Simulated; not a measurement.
**C2F4 (tetrafluoroethylene) at B2PLYP/6-31G(d) (spherical functions)**

Aim: the electronic atomisation energy of C2F4 (tetrafluoroethylene) at B2PLYP/6-31G* (spherical functions), from 3 runs. 

Program for the calculation: unnamed code.

41 further runs of the same task are left out: 41 set aside as unsound or not needed.

## 1. Starting point

C2F4 has 6 atoms, charge 0, and is taken as a singlet. SMILES: `FC(F)=C(F)F`. The shape is that of a PBE0-D4/def2-TZVP optimisation.

Bond lengths: F1–C2 1.310 Å, C2–F3 1.310 Å, C2–C4 1.320 Å, C4–F5 1.310 Å, C4–F6 1.310 Å. Angles: F1–C2–F3 113.3°, F1–C2–C4 123.4°, F3–C2–C4 123.4°, C2–C4–F5 123.4°, C2–C4–F6 123.4°, F5–C4–F6 113.3°.

## 2. The energy at B2PLYP/6-31G(d) (spherical functions)

molecule.yaml reads:

```yaml
crystal:
  periodic: [false, false, false]
  atoms:
    - {symbol: F, position_ang: [1.169200, -1.134500, -0.708000]}
    - {symbol: C, position_ang: [0.202500, -0.640200, 0.025700]}
    - {symbol: F, position_ang: [-0.337500, -1.520600, 0.832300]}
    - {symbol: C, position_ang: [-0.188400, 0.618800, -0.041100]}
    - {symbol: F, position_ang: [0.351500, 1.499300, -0.847600]}
    - {symbol: F, position_ang: [-1.155200, 1.113100, 0.692600]}
basis:
  gaussian: {orbitals: 6-31G_st_-spherical.json}
hamiltonian: {xc: {name: B2PLYP}}
correlation: {frozen_orbitals: {C: 1, F: 1}}
accuracy: high
output: {orbitals: {seedname: orbitals}}
```

The basis set 6-31G* is read from a file made from the Basis Set Exchange's data (not shown).

On the command line:

```
dft run molecule.yaml --threads 1 --pin off --max-ram 3480MiB --events-out events.jsonl --progress --plain --runs-dir runs
```

The program printed:

```text
Warning: RAYON_NUM_THREADS=1 ignored (pool sized by the plan → 1); use --threads N
Functional definition: B2PLYP
  name "B2PLYP"
  parameter a = 0.53
  parameter c = 0.27
  exchange = (1 - a)*b88_x + a*exact_x
  correlation = (1 - c)*lyp_c + c*(mp2_os + mp2_ss)
1875 factors; integrals over basis functions are off by at most 3.1e-9 eV
mean field evaluation 1: about -12918.2363 eV, gradient 3.4e1 eV
mean field evaluation 2: about -12918.6648 eV, gradient 3.4e1 eV
mean field evaluation 4: about -12920.4318 eV, gradient 3.0e0 eV
mean field evaluation 8: about -12920.4561 eV, gradient 3.8e-2 eV
mean field evaluation 16: about -12920.4561 eV, gradient 2.5e-6 eV
mean field -12920.45609039 eV, -474.8180035220 hartree, gradient 5.9e-8 eV, S^2 0.000000; 0 other end points of the search recorded, 0 dependent functions left out
6 core orbitals not correlated: weight in the atoms' cores, before any rotation towards them, 1.000 or more for the frozen orbitals, at most 0.000 for the correlated occupied ones
reference -12920.45610439 eV, -474.8180040367 hartree; 18, 18 occupied and 60, 60 virtual orbitals, 1875 factors
second order -30.23652998 eV of doubles, -0.00000000 eV of singles
Total energy: -12928.61996749 eV, -475.1180204718 hartree
```

Run time: 9.6 s. Hardware: 1 thread of Arm Neoverse V1, shared host; peak memory 0.27 GiB.

## 3. The C atom, same level

job.yaml reads:

```yaml
crystal:
  periodic: [false, false, false]
  atoms:
    - symbol: C
      position_ang: [0.000000, 0.000000, 0.000000]
basis:
  gaussian: {orbitals: 6-31G_st_-spherical.json}
magnetization: {spin_polarized: true, initial_magnetization: 2}
hamiltonian: {xc: {name: B2PLYP}}
correlation: {frozen_orbitals: {C: 1}}
accuracy: high
```

The basis set 6-31G* is read from a file made from the Basis Set Exchange's data (not shown).

Run the same way, it converges to -37.80871 Eh (log not shown).

## 4. The F atom, same level

job.yaml reads:

```yaml
crystal:
  periodic: [false, false, false]
  atoms:
    - symbol: F
      position_ang: [0.000000, 0.000000, 0.000000]
basis:
  gaussian: {orbitals: 6-31G_st_-spherical.json}
magnetization: {spin_polarized: true, initial_magnetization: 1}
hamiltonian: {xc: {name: B2PLYP}}
correlation: {frozen_orbitals: {F: 1}}
accuracy: high
```

The basis set 6-31G* is read from a file made from the Basis Set Exchange's data (not shown).

Run the same way, it converges to -99.64373 Eh (log not shown).

## 5. What came out

At B2PLYP/6-31G* (spherical functions), 6 core orbitals frozen:

| quantity | value |
| --- | --- |
| molecule: total energy | -475.11802 Eh |
| molecule: HOMO energy (SCF part's orbitals) | -8.44 eV |
| molecule: LUMO energy (SCF part's orbitals) | 2.78 eV |
| molecule: HOMO–LUMO gap (SCF part's orbitals) | 11.23 eV |
| C atom: total energy | -37.80871 Eh |
| C atom: ⟨S²⟩ | 2.003 |
| F atom: total energy | -99.64373 Eh |
| F atom: ⟨S²⟩ | 0.752 |
| electronic atomisation energy | 25.189 eV |

**Reading.** Taking the molecule apart into free atoms costs 25.19 eV (581 kcal/mol), before zero-point energy and without spin-orbit coupling.
